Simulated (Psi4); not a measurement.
**SiNH3ClO (SMILES [NH][SiH](O)Cl): UB3LYP/def2-SVP**

What is the vertical ionisation energy of SiNH3ClO at UB3LYP/def2-SVP? 

The results are computed with Psi4 1.11.

**1. The molecule**

The species is SiNH3ClO (7 atoms), meant as a doublet with charge 0. SMILES: `[NH][SiH](O)Cl`. Geometry: relaxed at PBE0-D4/def2-TZVP. This is one conformer, not always the lowest.

Bond lengths: N1–Si2 1.738 Å, Si2–O3 1.624 Å, Si2–Cl4 2.056 Å, N1–H5 1.022 Å, Si2–H6 1.475 Å, O3–H7 0.960 Å. Angles: N1–Si2–O3 110.0°, N1–Si2–Cl4 103.5°, O3–Si2–Cl4 112.0°, N1–Si2–H6 116.4°, O3–Si2–H6 106.1°, Cl4–Si2–H6 109.1°, Si2–N1–H5 114.8°, Si2–O3–H7 118.0°.

**2. Energy and gradient at UB3LYP/def2-SVP**

Input file clh3nosi.xyz:

```xyz
7
ClH3NOSi
N     -0.309900     1.111500    -0.879100
Si    -0.073900    -0.114300     0.330400
O      1.465600    -0.630300     0.304800
Cl    -1.390000    -1.593900    -0.221000
H     -1.151500     1.677300    -0.756300
H     -0.348600     0.280200     1.724700
H      1.869600    -0.798400    -0.549200
```

Input file run.py:

```python
import numpy as np
from ase.calculators.psi4 import Psi4
from ase.io import read

atoms = read('clh3nosi.xyz')
calc = Psi4(atoms=atoms, method='b3lyp', basis='def2-SVP', memory='2200MB', num_threads=1, charge=0, multiplicity=2, label='clh3nosi', reference='uks')
calc.psi4.set_options({'puream': True, 'e_convergence': 1e-09, 'd_convergence': 1e-08, 'scf_type': 'pk', 'dft_radial_points': 99, 'dft_spherical_points': 590, 'maxiter': 100})
atoms.calc = calc

forces = atoms.get_forces()
print(f'energy: {atoms.get_potential_energy():.6f} eV')
print('forces / eV A^-1')
print(np.round(forces, 5))
```

Run with:

```bash
$ python run.py
```

clh3nosi.dat:

```text
[...]
  Running in c1 symmetry.
[...]
  Nuclear repulsion =  216.933065285409384
[...]
  Multiplicity = 2
[...]
  Nalpha       = 25
  Nbeta        = 24
[...]
    Number of basis functions: 79
[...]
   @UKS iter   1:  -880.59428574780588    1.46769e-01   1.34610e-02 DIIS/ADIIS
[...]
   @UKS iter  17:  -881.20841267531603   -1.02318e-12   3.65749e-09 DIIS
[...]
   @S^2 Observed:                7.529368779E-01
[...]
    Orbital Energies [Eh]
    ---------------------
    Alpha Occupied:
       1A   -101.496487     2A    -66.179113     3A    -19.149229
       4A    -14.353357     5A     -9.452662     6A     -7.218939
       7A     -7.213138     8A     -7.212755     9A     -5.341380
      10A     -3.705265    11A     -3.703160    12A     -3.701875
      13A     -1.010516    14A     -0.850627    15A     -0.817866
      16A     -0.578028    17A     -0.495413    18A     -0.443760
      19A     -0.414330    20A     -0.378000    21A     -0.355671
      22A     -0.337875    23A     -0.325229    24A     -0.314316
      25A     -0.301569
    Alpha Virtual:
[...]
  @UKS Final Energy:  -881.20841267531603
   => Energetics <=
    Nuclear Repulsion Energy =            216.9330652854093842
    One-Electron Energy =               -1648.1501444555608487
    Two-Electron Energy =                 603.1413238543826765
    DFT Exchange-Correlation Energy =     -53.1326573595472595
    Empirical Dispersion Energy =           0.0000000000000000
    VV10 Nonlocal Energy =                  0.0000000000000000
    Total Energy =                       -881.2084126753160263
[...]
 Multipole Moments:
 ------------------------------------------------------------------------------------
     Multipole            Electronic (a.u.)      Nuclear  (a.u.)        Total (a.u.)
 ------------------------------------------------------------------------------------
 L = 1.  Multiply by 2.5417464519 to convert [e a0] to [Debye]
 Dipole X            :         -2.2918891            2.2495956           -0.0422935
 Dipole Y            :         -3.2216326            3.5833792            0.3617466
 Dipole Z            :         -0.8094720            0.7165335           -0.0929384
 Magnitude           :                                                    0.3758814
[...]
  -Total Gradient:
     Atom            X                  Y                   Z
    ------   -----------------  -----------------  -----------------
       1       -0.003878257510    -0.001576592927     0.005668159888
       2        0.007375633846    -0.007555603500    -0.007266942858
       3       -0.012802035457     0.004179136866    -0.004501795516
       4        0.007095098521     0.008045879735     0.002917179989
       5        0.005148178252    -0.003961703645    -0.000289818884
       6        0.000284153354    -0.000316838581    -0.001706106235
       7       -0.003208317234     0.001177628017     0.005178449788
[...]
```

The script printed:

```text
energy: -23978.902285 eV
forces / eV A^-1
[[ 0.19943  0.08107 -0.29147]
 [-0.37927  0.38852  0.37368]
 [ 0.65831 -0.2149   0.23149]
 [-0.36484 -0.41374 -0.15001]
 [-0.26473  0.20372  0.0149 ]
 [-0.01461  0.01629  0.08773]
 [ 0.16498 -0.06056 -0.26629]]
```

Run time: 38 s. Hardware: 1 thread of Intel Xeon Platinum 8259CL at 2.50GHz (Skylake/Cascade Lake), shared host; peak memory 1 GiB.

**3. The singlet cation, same level**

Input file clh3nosi.py:

```python
import psi4

psi4.set_memory(2200000000)
psi4.set_num_threads(1)
psi4.set_output_file('run.log', False)

geom = psi4.geometry("""
1 1
N
Si 1 1.738152
O 2 1.623875 1 109.98931
Cl 2 2.055572 3 111.96506 1 114.5343
H 1 1.021518 2 114.7605 3 -162.93405
H 2 1.474843 3 106.05017 1 -126.59771
H 3 0.959578 2 117.95891 6 -170.42345
symmetry c1
""")

psi4.set_options({
    'basis': 'def2-SVP',
    'puream': True,
    'e_convergence': 1e-09,
    'd_convergence': 1e-08,
    'scf_type': 'pk',
    'dft_radial_points': 99,
    'dft_spherical_points': 590,
})

E, wfn = psi4.gradient('B3LYP', molecule=geom, return_wfn=True)
psi4.oeprop(wfn, 'MAYER_INDICES', 'LOWDIN_CHARGES', 'QUADRUPOLE', title='B3LYP')
print('gradient / Eh bohr^-1')
print(E.np.round(6))
print(f'energy = {wfn.energy():.10f} Eh')
```

Run with:

```bash
$ python clh3nosi.py
```

run.log (excerpt; [...] marks lines left out):

```text
[...]
  Running in c1 symmetry.
[...]
  Nuclear repulsion =  216.933092568797576
[...]
  Multiplicity = 1
[...]
  Nalpha       = 24
  Nbeta        = 24
[...]
    Number of basis functions: 79
[...]
   @RKS iter   1:  -880.06117352852380    6.79882e-01   1.40192e-02 ADIIS/DIIS
[...]
   @RKS iter  17:  -880.79707072437509    2.27374e-13   8.96244e-09 DIIS
[...]
  @RKS Final Energy:  -880.79707072437509
   => Energetics <=
    Nuclear Repulsion Energy =            216.9330925687975764
    One-Electron Energy =               -1635.6552710159971866
    Two-Electron Energy =                 590.7275339208589457
    DFT Exchange-Correlation Energy =     -52.8024261980344107
    Empirical Dispersion Energy =           0.0000000000000000
    VV10 Nonlocal Energy =                  0.0000000000000000
    Total Energy =                       -880.7970707243750894
[...]
  -Total Gradient:
     Atom            X                  Y                   Z
    ------   -----------------  -----------------  -----------------
       1        0.022008927762     0.000470429382     0.003989174403
       2       -0.019304262420     0.005906679297    -0.042830756525
       3       -0.006394066222    -0.002546423759     0.005517601945
       4        0.006704663937    -0.002616090539     0.015907278898
       5       -0.009524220536    -0.011946358140     0.012001101733
       6       -0.002155944023    -0.004159912882     0.005416357741
       7        0.008663836224     0.014876818851     0.000006929451
[...]
 Multipole Moments:
 ------------------------------------------------------------------------------------
     Multipole            Electronic (a.u.)      Nuclear  (a.u.)        Total (a.u.)
 ------------------------------------------------------------------------------------
 L = 1.  Multiply by 2.5417464519 to convert [e a0] to [Debye]
 Dipole X            :         -3.0161456            3.5564486            0.5403030
 Dipole Y            :          1.9180551           -1.6725462            0.2455089
 Dipole Z            :          0.5839966           -1.7230685           -1.1390719
 Magnitude           :                                                    1.2844013
 L = 2.  Multiply by 1.3450342976 to convert [e a0^2] to [Debye ang]
 Quadrupole XX       :       -151.0462608          129.1045439          -21.9417168
 Quadrupole XY       :         89.3750660          -88.0535775            1.3214884
[...]
```

Standard output:

```text
gradient / Eh bohr^-1
[[ 2.2009e-02  4.7000e-04  3.9890e-03]
 [-1.9304e-02  5.9070e-03 -4.2831e-02]
 [-6.3940e-03 -2.5460e-03  5.5180e-03]
 [ 6.7050e-03 -2.6160e-03  1.5907e-02]
 [-9.5240e-03 -1.1946e-02  1.2001e-02]
 [-2.1560e-03 -4.1600e-03  5.4160e-03]
 [ 8.6640e-03  1.4877e-02  7.0000e-06]]
energy = -880.7970707244 Eh
```

Run time: 23 s. Hardware: 1 thread of Intel Xeon Platinum 8259CL at 2.50GHz (Skylake/Cascade Lake), shared host; peak memory 1 GiB.

**4. Summary of results**

Level: UB3LYP/def2-SVP.

| quantity | value |
| --- | --- |
| doublet SiNH3ClO: total energy | -881.20841 Eh |
| doublet SiNH3ClO: dipole moment | 0.96 D |
| doublet SiNH3ClO: HOMO energy (highest over α and β) | -7.75 eV |
| doublet SiNH3ClO: LUMO energy (lowest over α and β) | -3.90 eV |
| doublet SiNH3ClO: ⟨S²⟩ | 0.753 |
| doublet SiNH3ClO: largest force on an atom | 0.730 eV/Å |
| singlet cation: total energy | -880.79707 Eh |
| singlet cation: HOMO energy | -15.13 eV |
| singlet cation: LUMO energy | -13.42 eV |
| singlet cation: HOMO–LUMO gap | 1.71 eV |
| singlet cation: largest force on an atom | 2.435 eV/Å |
| vertical ionisation energy (to the singlet cation) | 11.193 eV |

The vertical ionisation energy comes to 11.19 eV (258 kcal/mol). The largest force (doublet SiNH3ClO) is 0.73 eV/Å: the shape isn't a stationary point for this species at this level. Only the singlet of the ionised species was computed; a triplet could lie lower.
